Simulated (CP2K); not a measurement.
**GeNH5 (Ge(NH2)H3): GFN2-xTB**

Aim: the vertical ionisation energy of GeNH5 (Ge(NH2)H3) at GFN2-xTB, from 2 runs. 

Program for the calculation: CP2K 2026.2.

2 further runs of the same task are left out: 1 that didn't finish, 1 set aside as unsound or not needed.

### 1 The system as given

The species is GeNH5 (7 atoms), meant as a singlet with charge 0. As SMILES, `[H][Ge]([H])([H])[NH2]`. Geometry: a GFN2-xTB relaxation, a rough one for these elements and not checked as a minimum.

Bond lengths: Ge1–N2 1.806 Å, N2–H3 1.011 Å, N2–H4 1.010 Å, Ge1–H5 1.491 Å, Ge1–H6 1.492 Å, Ge1–H7 1.508 Å. Angles: Ge1–N2–H3 116.5°, Ge1–N2–H4 116.8°, N2–Ge1–H5 106.0°, N2–Ge1–H6 106.1°, N2–Ge1–H7 115.4°, H3–N2–H4 108.2°, H5–Ge1–H6 111.4°, H5–Ge1–H7 109.1°, H6–Ge1–H7 108.9°.

### 2 Energy and forces at GFN2-xTB

The input, run.inp:

```
&GLOBAL
 PROJECT run
 RUN_TYPE ENERGY_FORCE
 PRINT_LEVEL MEDIUM
&END GLOBAL
&FORCE_EVAL
 METHOD QUICKSTEP
 &DFT
  CHARGE 0
  MULTIPLICITY 1
  &QS
   METHOD XTB
   EPS_DEFAULT 1.0E-10
   &XTB
    GFN_TYPE TBLITE
    &TBLITE
     METHOD GFN2
    &END TBLITE
    CHECK_ATOMIC_CHARGES F
   &END XTB
  &END QS
  &POISSON
   PERIODIC NONE
   POISSON_SOLVER ANALYTIC
  &END POISSON
  # SCF settings
  &SCF
   SCF_GUESS ATOMIC
   EPS_SCF 1.0E-07
   MAX_SCF 150
   ADDED_MOS 2
   &DIAGONALIZATION
    ALGORITHM STANDARD
   &END DIAGONALIZATION
   &MIXING
    METHOD DIRECT_P_MIXING
    ALPHA 0.4
   &END MIXING
   &SMEAR ON
    METHOD FERMI_DIRAC
    ELECTRONIC_TEMPERATURE [K] 300
   &END SMEAR
  &END SCF
  &PRINT
   &MOMENTS
    PERIODIC F
    REFERENCE COM
    MAX_MOMENT 1
   &END MOMENTS
   &MO ON
    ENERGIES T
    OCCUPATION_NUMBERS T
    NDIGITS 6
    &EACH
     QS_SCF 0
    &END EACH
    ADD_LAST NUMERIC
   &END MO
   &HIRSHFELD OFF
   &END HIRSHFELD
  &END PRINT
 &END DFT
 # atoms, cell and kinds
 &SUBSYS
  &CELL
   ABC [angstrom] 14.2 14.4 14.8
   PERIODIC NONE
  &END CELL
  &COORD
   Ge     6.783680     7.231030     6.506985
   N      6.883800     7.430000     8.299625
   H      7.478430     6.778220     8.793505
   H      6.008810     7.499490     8.799775
   H      8.191190     7.221070     6.015895
   H      6.039140     8.420060     6.000225
   H      6.087630     5.979940     6.033305
  &END COORD
 &END SUBSYS
 # extra output
 &PRINT
  &FORCES ON
  &END FORCES
 &END PRINT
&END FORCE_EVAL
```

On the command line:

```console
$ OMP_NUM_THREADS=1 cp2k.psmp run.inp > run.out
```

Output:

```text
CP2K| version string:                                       CP2K version 2026.2
[...]
 GLOBAL| Method name                                                        CP2K
[...]
 GLOBAL| Run type                                                   ENERGY_FORCE
[...]
                             - Atoms:                                          7
[...]
                             - Spherical basis functions:                     18
[...]
 Number of electrons:                                                         14
[...]
  *** SCF run converged in    15 steps ***
[...]
  Fermi energy:                                                -0.14432926505770
[...]
 TB_DIPOLE| Moment [Debye]         -0.20117225      -0.42098946       0.61262974
 TB_DIPOLE| Derivative [a.u.]       0.00000000       0.00000000       0.00000000
[...]
 ENERGY| Total FORCE_EVAL ( QS ) energy [hartree]             -7.384858470173886
 FORCES| Atomic forces [hartree/bohr]
 FORCES|   Atom     x               y               z               |f|
 FORCES|      1 -1.70907458E-04  8.49119985E-05 -1.13684497E-04   2.22134130E-04
 FORCES|      2  6.17473226E-04 -3.72837601E-04  3.18310615E-05   7.22007118E-04
 FORCES|      3 -3.56610959E-04  1.98538457E-04 -1.44543930E-04   4.32991735E-04
 FORCES|      4 -2.01358263E-04  1.53891885E-04  8.61226094E-05   2.67665773E-04
 FORCES|      5 -7.78840001E-05  7.00599739E-05  1.99856154E-05   1.06647748E-04
 FORCES|      6  7.75776187E-05 -2.04248917E-04  9.43881956E-05   2.38002182E-04
 FORCES|      7  1.11709835E-04  6.96842043E-05  2.59009456E-05   1.34185821E-04
 FORCES| Sum    -5.89263881E-17 -1.26702576E-16  7.24247051E-17
 FORCES| Total atomic force                                       1.57388691E-16
[...]
```

Run time: 0.46 s. Hardware: 1 thread of Arm Neoverse N1, shared host; peak memory 0.14 GiB.

### 3 The doublet cation

The input, calc.inp:

```
&GLOBAL
  PROJECT_NAME calc
  RUN_TYPE ENERGY_FORCE
  PRINT_LEVEL MEDIUM
&END GLOBAL
&FORCE_EVAL
  METHOD QS
  &DFT
    CHARGE 1
    MULTIPLICITY 2
    SPIN_POLARIZED T
    # Quickstep
    &QS
      METHOD XTB
      EPS_DEFAULT 1.0E-10
      &XTB
        GFN_TYPE TBLITE
        &TBLITE
          METHOD GFN2
        &END TBLITE
        CHECK_ATOMIC_CHARGES F
      &END XTB
    &END QS
    &POISSON
      PERIODIC NONE
      POISSON_SOLVER ANALYTIC
    &END POISSON
    # SCF settings
    &SCF
      SCF_GUESS ATOMIC
      EPS_SCF 1.0E-07
      MAX_SCF 150
      ADDED_MOS 8
      &DIAGONALIZATION
        ALGORITHM STANDARD
      &END DIAGONALIZATION
      &MIXING
        METHOD DIRECT_P_MIXING
        ALPHA 0.4
      &END MIXING
      &SMEAR ON
        METHOD FERMI_DIRAC
        ELECTRONIC_TEMPERATURE [K] 300
      &END SMEAR
    &END SCF
    # extra output
    &PRINT
      &MOMENTS
        PERIODIC F
        REFERENCE COM
        MAX_MOMENT 1
      &END MOMENTS
      &MO ON
        ENERGIES T
        OCCUPATION_NUMBERS T
        NDIGITS 6
        &EACH
          QS_SCF 0
        &END EACH
        ADD_LAST NUMERIC
      &END MO
      &HIRSHFELD OFF
      &END HIRSHFELD
    &END PRINT
  &END DFT
  &SUBSYS
    &CELL
      ABC 14.2 14.4 14.8
      PERIODIC NONE
    &END CELL
    &COORD
      Ge     6.783680     7.231030     6.506985
      N      6.883800     7.430000     8.299625
      H      7.478430     6.778220     8.793505
      H      6.008810     7.499490     8.799775
      H      8.191190     7.221070     6.015895
      H      6.039140     8.420060     6.000225
      H      6.087630     5.979940     6.033305
    &END COORD
  &END SUBSYS
  # extra output
  &PRINT
    &FORCES ON
    &END FORCES
  &END PRINT
&END FORCE_EVAL
```

On the command line:

```console
$ OMP_NUM_THREADS=1 cp2k.psmp calc.inp > calc.out
```

Output:

```text
CP2K| version string:                                       CP2K version 2026.2
[...]
 GLOBAL| Method name                                                        CP2K
[...]
 GLOBAL| Run type                                                   ENERGY_FORCE
[...]
                             - Atoms:                                          7
[...]
                             - Spherical basis functions:                     18
[...]
 Number of electrons:                                                          7
[...]
  *** SCF run converged in    22 steps ***
[...]
  Fermi energy:                                                -0.64950024246523
[...]
 TB_DIPOLE| Moment [Debye]         -0.73373197      -1.22220372       1.51402335
 TB_DIPOLE| Derivative [a.u.]       0.00000000       0.00000000       0.00000000
[...]
 ENERGY| Total FORCE_EVAL ( QS ) energy [hartree]             -6.864115262836143
 FORCES| Atomic forces [hartree/bohr]
 FORCES|   Atom     x               y               z               |f|
 FORCES|      1  1.54804927E-02  2.25393229E-02 -2.23965303E-03   2.74350647E-02
 FORCES|      2 -1.14708838E-02 -2.30429438E-02 -1.40305475E-02   2.93157756E-02
 FORCES|      3  1.01079726E-02  2.99138604E-03  7.39618347E-03   1.28772292E-02
 FORCES|      4 -4.45019342E-03  9.77020681E-03  7.77279653E-03   1.32543400E-02
 FORCES|      5  3.38048942E-03 -4.87860022E-03  6.93875779E-05   5.93576141E-03
 FORCES|      6 -7.29091021E-03  5.08288326E-04 -3.46983784E-04   7.31683856E-03
 FORCES|      7 -5.75696736E-03 -7.88765997E-03  1.37881675E-03   9.86199719E-03
 FORCES| Sum     3.55618313E-17 -1.05818132E-16 -4.33680869E-17
 FORCES| Total atomic force                                       1.19761897E-16
[...]
```

Run time: 0.51 s. Hardware: 1 thread of Arm Neoverse N1, shared host; peak memory 0.14 GiB.

### 4 Outcome

At GFN2-xTB:

```
                                                quantity        value
                             singlet GeNH5: total energy  -7.38486 Eh
singlet GeNH5: dipole moment (from atomic charges alone)       0.77 D
                              singlet GeNH5: HOMO energy    -10.59 eV
                              singlet GeNH5: LUMO energy     -3.01 eV
                            singlet GeNH5: HOMO–LUMO gap      7.58 eV
                 singlet GeNH5: largest force on an atom   0.037 eV/Å
                            doublet cation: total energy  -6.86412 Eh
      doublet cation: HOMO energy (highest over α and β)    -17.81 eV
       doublet cation: LUMO energy (lowest over α and β)    -17.54 eV
                doublet cation: largest force on an atom   1.507 eV/Å
      vertical ionisation energy (to the doublet cation)    14.170 eV
```

**Reading.** The vertical ionisation energy comes to 14.17 eV (327 kcal/mol). No empirical shift is applied, and without it xTB methods put this difference several eV too high. The dipole (singlet GeNH5) comes from point charges on the atoms alone, without atomic dipoles, so it is partial.
